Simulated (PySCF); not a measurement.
# 3-methylcyclohexanone: runs on many settings, part 2 of 2

PySCF 2.14.0. Atoms count from 0. The steps go on from the part before.

### Step 5. Shielding tensors: HF/pcSseg-1

What the job is given:

```
{"job": {"kind": "nmr", "xc": "HF", "basis": "pcSseg-1", "pop": false, "scf": {"max_cycle": 69}}, "charge": 4, "multiplicity": 1}
C     -2.331335    -0.278369     0.311411
C     -0.940818     0.221626    -0.068795
C     -0.170491    -0.833160    -0.861596
C      1.209025    -0.314133    -1.250523
C      2.015266     0.064558    -0.005870
C      1.246588     1.062973     0.828033
O      1.698003     2.127450     1.166817
C     -0.146703     0.605358     1.187163
H     -2.258688    -1.170706     0.929951
H     -2.902226    -0.524661    -0.581015
H     -2.874989     0.482729     0.866141
H     -1.049945     1.116524    -0.691770
H     -0.067268    -1.738163    -0.257345
H     -0.731392    -1.094783    -1.761162
H      1.750880    -1.073641    -1.817362
H      1.101360     0.565753    -1.889264
H      2.981443     0.488494    -0.282746
H      2.187914    -0.827579     0.601226
H     -0.064212    -0.268530     1.838514
H     -0.657559     1.398938     1.735156
```

Method: GIAO HF/pcSseg-1 NMR shielding, non-relativistic, gas phase.

What it wrote:

```text
final grid: 154128 points
cycle   1  E = -343.3461689891  dE =  5.391e+00  |g| = 1.557e+00  |ddm| = 3.717e+00
cycle   2  E = -343.4069401439  dE = -6.077e-02  |g| = 1.808e+00  |ddm| = 2.230e+00
cycle   3  E = -344.0702108617  dE = -6.633e-01  |g| = 3.416e-01  |ddm| = 1.063e+00
cycle   4  E = -344.1013378447  dE = -3.113e-02  |g| = 1.626e-01  |ddm| = 3.157e-01
cycle   5  E = -344.1122527454  dE = -1.091e-02  |g| = 7.242e-02  |ddm| = 1.674e-01
cycle   6  E = -344.1181690611  dE = -5.916e-03  |g| = 5.890e-02  |ddm| = 1.187e-01
cycle   7  E = -344.1242794760  dE = -6.110e-03  |g| = 3.835e-02  |ddm| = 1.548e-01
cycle   8  E = -344.1286536317  dE = -4.374e-03  |g| = 2.694e-02  |ddm| = 1.575e-01
cycle   9  E = -344.1307119195  dE = -2.058e-03  |g| = 2.152e-02  |ddm| = 8.808e-02
cycle  10  E = -344.1331393643  dE = -2.427e-03  |g| = 1.910e-02  |ddm| = 1.166e-01
cycle  11  E = -344.1354826146  dE = -2.343e-03  |g| = 1.653e-02  |ddm| = 1.261e-01
cycle  12  E = -344.1383879520  dE = -2.905e-03  |g| = 1.396e-02  |ddm| = 2.023e-01
cycle  13  E = -344.1386338725  dE = -2.459e-04  |g| = 1.182e-02  |ddm| = 2.940e-02
cycle  14  E = -344.1402079401  dE = -1.574e-03  |g| = 1.189e-02  |ddm| = 2.266e-01
cycle  15  E = -344.1402636345  dE = -5.569e-05  |g| = 5.498e-03  |ddm| = 3.189e-02
cycle  16  E = -344.1404178234  dE = -1.542e-04  |g| = 4.419e-03  |ddm| = 3.673e-02
cycle  17  E = -344.1405239421  dE = -1.061e-04  |g| = 3.576e-03  |ddm| = 3.374e-02
cycle  18  E = -344.1405963508  dE = -7.241e-05  |g| = 5.857e-03  |ddm| = 2.820e-02
cycle  19  E = -344.1406607982  dE = -6.445e-05  |g| = 2.932e-03  |ddm| = 2.613e-02
cycle  20  E = -344.1407227719  dE = -6.197e-05  |g| = 1.827e-03  |ddm| = 2.907e-02
cycle  21  E = -344.1407663516  dE = -4.358e-05  |g| = 1.369e-03  |ddm| = 2.580e-02
cycle  22  E = -344.1408069659  dE = -4.061e-05  |g| = 9.538e-04  |ddm| = 3.925e-02
cycle  23  E = -344.1408127937  dE = -5.828e-06  |g| = 6.264e-04  |ddm| = 1.061e-02
cycle  24  E = -344.1408177001  dE = -4.906e-06  |g| = 4.048e-04  |ddm| = 1.578e-02
cycle  25  E = -344.1408184891  dE = -7.890e-07  |g| = 2.250e-04  |ddm| = 5.528e-03
cycle  26  E = -344.1408185962  dE = -1.071e-07  |g| = 1.571e-04  |ddm| = 1.926e-03
cycle  27  E = -344.1408186744  dE = -7.824e-08  |g| = 1.024e-04  |ddm| = 7.195e-04
cycle  28  E = -344.1408187068  dE = -3.241e-08  |g| = 6.428e-05  |ddm| = 4.487e-04
cycle  29  E = -344.1408187255  dE = -1.872e-08  |g| = 3.673e-05  |ddm| = 5.089e-04
cycle  30  E = -344.1408187306  dE = -5.087e-09  |g| = 2.620e-05  |ddm| = 1.968e-04
cycle  31  E = -344.1408187331  dE = -2.494e-09  |g| = 1.722e-05  |ddm| = 1.745e-04
cycle  32  E = -344.1408187342  dE = -1.105e-09  |g| = 1.140e-05  |ddm| = 1.782e-04
cycle  33  E = -344.1408187343  dE = -9.118e-11  |g| = 7.321e-06  |ddm| = 6.787e-05
converged SCF energy = -344.1408187343

GIAO shielding tensors (ppm)
atom      isotropic    diamagn.    paramagn.     s11        s22        s33       span
  0 C     1619.098     250.843    1368.255  -4182.053    185.236   8854.112  13036.166
  1 C     2863.182     267.558    2595.624  -4661.607    160.451  13090.703  17752.310
  2 C     1398.394     257.744    1140.650  -5598.458    178.173   9615.468  15213.925
  3 C      680.939     256.758     424.182  -1243.579     44.954   3241.443   4485.022
  4 C      185.638     254.419     -68.781   -107.431    136.181    528.164    635.596
  5 C      404.528     267.400     137.128   -310.904   -102.332   1626.821   1937.726
  6 O    -5496.277     388.039   -5884.317 -14791.967  -1505.817   -191.048  14600.919
  7 C      140.488     259.222    -118.734   -563.350    395.970    588.845   1152.195
  8 H      -81.598      25.754    -107.352   -193.619    -77.109     25.934    219.553
  9 H      216.230      23.162     193.068     22.297     86.177    540.217    517.920
 10 H       -3.723      20.983     -24.707   -112.410      5.606     95.634    208.044
 11 H      -87.896      32.595    -120.491   -247.760    -42.123     26.196    273.956
 12 H     -101.572      29.920    -131.492   -268.788    -65.126     29.199    297.987
 13 H      224.012      27.509     196.503     16.667    109.193    546.176    529.509
 14 H        7.162      23.656     -16.494    -59.449     30.378     50.557    110.006
 15 H      -29.084      28.425     -57.510   -108.944    -13.575     35.265    144.209
 16 H       42.031      23.102      18.929      6.591     41.191     78.311     71.720
 17 H       46.373      25.774      20.599     12.259     24.160    102.699     90.440
 18 H       58.461      29.017      29.444     19.617     23.103    132.662    113.045
 19 H       66.247      28.199      38.048     13.991     66.454    118.297    104.306
```

Run time: 33 s. Hardware: 1 thread of Arm Neoverse N1, shared host; peak memory 0.81 GiB.

The run ended normally, but its values are not to be used for the molecule: the charge was changed to 4, at the geometry of the original. Its HOMO lies at -34.24 eV, against -6.94 eV in step 2 (PBE0/pcSseg-1), a different level, so the two don't compare directly.

### Step 6. NMR shieldings: LDA/SBKJC-VDZ

Same as in step 5 but for these lines:

```diff
@@ -1,2 +1,2 @@
-{"job": {"kind": "nmr", "xc": "HF", "basis": "pcSseg-1", "pop": false, "scf": {"max_cycle": 69}}, "charge": 4, "multiplicity": 1}
+{"job": {"kind": "nmr", "xc": "LDA", "basis": "SBKJC-VDZ", "pop": true, "scf": {"guess": "random", "max_cycle": 69}}, "charge": 0, "multiplicity": 1}
 C     -2.331335    -0.278369     0.311411
```

Method: GIAO LDA/SBKJC-VDZ NMR shielding, non-relativistic, gas phase.

What it wrote:

```text
start from random orthonormal orbitals
final grid: 154128 points
cycle   1  E = -38.2289302475  dE = -3.916e+01  |g| = 6.382e+00  |ddm| = 1.782e+03
cycle   2  E = 40.8421603698  dE =  7.907e+01  |g| = 8.976e+00  |ddm| = 2.297e+02
cycle   3  E = -23.4011410783  dE = -6.424e+01  |g| = 7.937e+00  |ddm| = 2.405e+02
cycle   4  E = -56.9437918185  dE = -3.354e+01  |g| = 3.844e+00  |ddm| = 1.237e+02
cycle   5  E = -60.5245950185  dE = -3.581e+00  |g| = 2.315e+00  |ddm| = 4.814e+01
cycle   6  E = -61.9662586829  dE = -1.442e+00  |g| = 1.112e+00  |ddm| = 9.119e+00
cycle   7  E = -62.0713540497  dE = -1.051e-01  |g| = 9.429e-01  |ddm| = 8.305e+00
cycle   8  E = -62.2579005112  dE = -1.865e-01  |g| = 2.932e-01  |ddm| = 2.317e+00
cycle   9  E = -62.2794210998  dE = -2.152e-02  |g| = 6.769e-02  |ddm| = 5.734e-01
cycle  10  E = -62.2804072730  dE = -9.862e-04  |g| = 3.386e-02  |ddm| = 2.718e-01
cycle  11  E = -62.2807451610  dE = -3.379e-04  |g| = 8.274e-03  |ddm| = 9.329e-02
cycle  12  E = -62.2807611579  dE = -1.600e-05  |g| = 4.287e-03  |ddm| = 3.203e-02
cycle  13  E = -62.2807665006  dE = -5.343e-06  |g| = 6.712e-04  |ddm| = 1.170e-02
cycle  14  E = -62.2807666326  dE = -1.319e-07  |g| = 2.194e-04  |ddm| = 2.275e-03
cycle  15  E = -62.2807666453  dE = -1.275e-08  |g| = 5.382e-05  |ddm| = 5.104e-04
cycle  16  E = -62.2807666461  dE = -7.842e-10  |g| = 1.278e-05  |ddm| = 1.662e-04
converged SCF energy = -62.2807666461

GIAO shielding tensors (ppm)
atom      isotropic    diamagn.    paramagn.     s11        s22        s33       span
  0 C          nan         nan         nan        nan        nan        nan        nan
  1 C          nan         nan         nan        nan        nan        nan        nan
  2 C          nan         nan         nan        nan        nan        nan        nan
  3 C          nan         nan         nan        nan        nan        nan        nan
  4 C          nan         nan         nan        nan        nan        nan        nan
  5 C          nan         nan         nan        nan        nan        nan        nan
  6 O          nan         nan         nan        nan        nan        nan        nan
  7 C          nan         nan         nan        nan        nan        nan        nan
  8 H       28.342      30.852      -2.511     24.005     26.363     34.656     10.651
  9 H       27.378      28.931      -1.554     24.019     25.126     32.989      8.969
 10 H       28.405      28.669      -0.263     24.280     28.060     32.877      8.598
 11 H       29.860      34.314      -4.453     25.442     29.457     34.681      9.239
 12 H       28.503      35.267      -6.764     24.424     29.398     31.687      7.263
 13 H       28.597      31.690      -3.093     26.360     27.748     31.684      5.324
 14 H       28.437      27.929       0.508     24.867     28.003     32.441      7.574
 15 H       29.613      31.717      -2.104     23.696     30.626     34.516     10.820
 16 H       29.801      30.352      -0.550     27.583     29.263     32.557      4.974
 17 H       29.534      33.105      -3.572     23.878     30.648     34.074     10.196
 18 H       30.773      35.812      -5.040     29.078     30.988     32.252      3.174
 19 H       32.632      34.032      -1.400     30.349     32.042     35.506      5.158
```

Run time: 23 s. Hardware: 1 thread of Arm Neoverse N1, shared host; peak memory 0.47 GiB.

The run ended normally, but its values are not to be used for the molecule: the shieldings of some atoms came out as not-a-number; the basis SBKJC-VDZ leaves the core to a potential or lacks core functions, which properties at the nuclei need.

### Step 7. Results

The summary covers parts 1 to 2.

| quantity | value |
| --- | --- |
| 13C shifts against TMS (PBE0/pcSseg-1) | 213.7, 53.6, 44.6, 39.6, 38.1, 30.9, 25.6 ppm |
| 1H shifts against TMS (PBE0/pcSseg-1, means over atoms taken as alike) | 2.27, 2.23, 2.17, 2.11, 1.89, 1.79, 1.63, 1.60, 1.17, 1.10 ppm |
| 17O shifts against H2O (PBE0/pcSseg-1) | 677.4 ppm |
| lowest singlet (PBE0/def2-SVPD) | 4.31 eV (288 nm), f = 0.000 |
| brightest single state of those computed | state 2, 6.74 eV, f = 0.020 |
| lowest triplet | 3.71 eV |
| property runs in this session | 5, of which 0 failed and 2 gave unsound results |

In words: Single values in the summary come from the first sound run of each kind (PBE0/pcSseg-1; PBE0/def2-SVPD), which need not be the best level. The most deshielded carbon is C5 (ketone carbonyl carbon), at 213.7 ppm: low-lying n→π* states of the double bond to the heteroatom give a large paramagnetic term (-274 ppm). At PBE0/pcSseg-1: Shielding is most anisotropic at O6 (span 1234 ppm, paramagnetic term -738 ppm). The first singlet state (HOMO→LUMO 0.96) lies at 4.31 eV and is dark; of the 6 states computed, the strongest absorption comes from state 2 at 6.74 eV. The lowest triplet lies 0.60 eV below the lowest singlet (triplets in Tamm-Dancoff, singlets in full TDDFT).
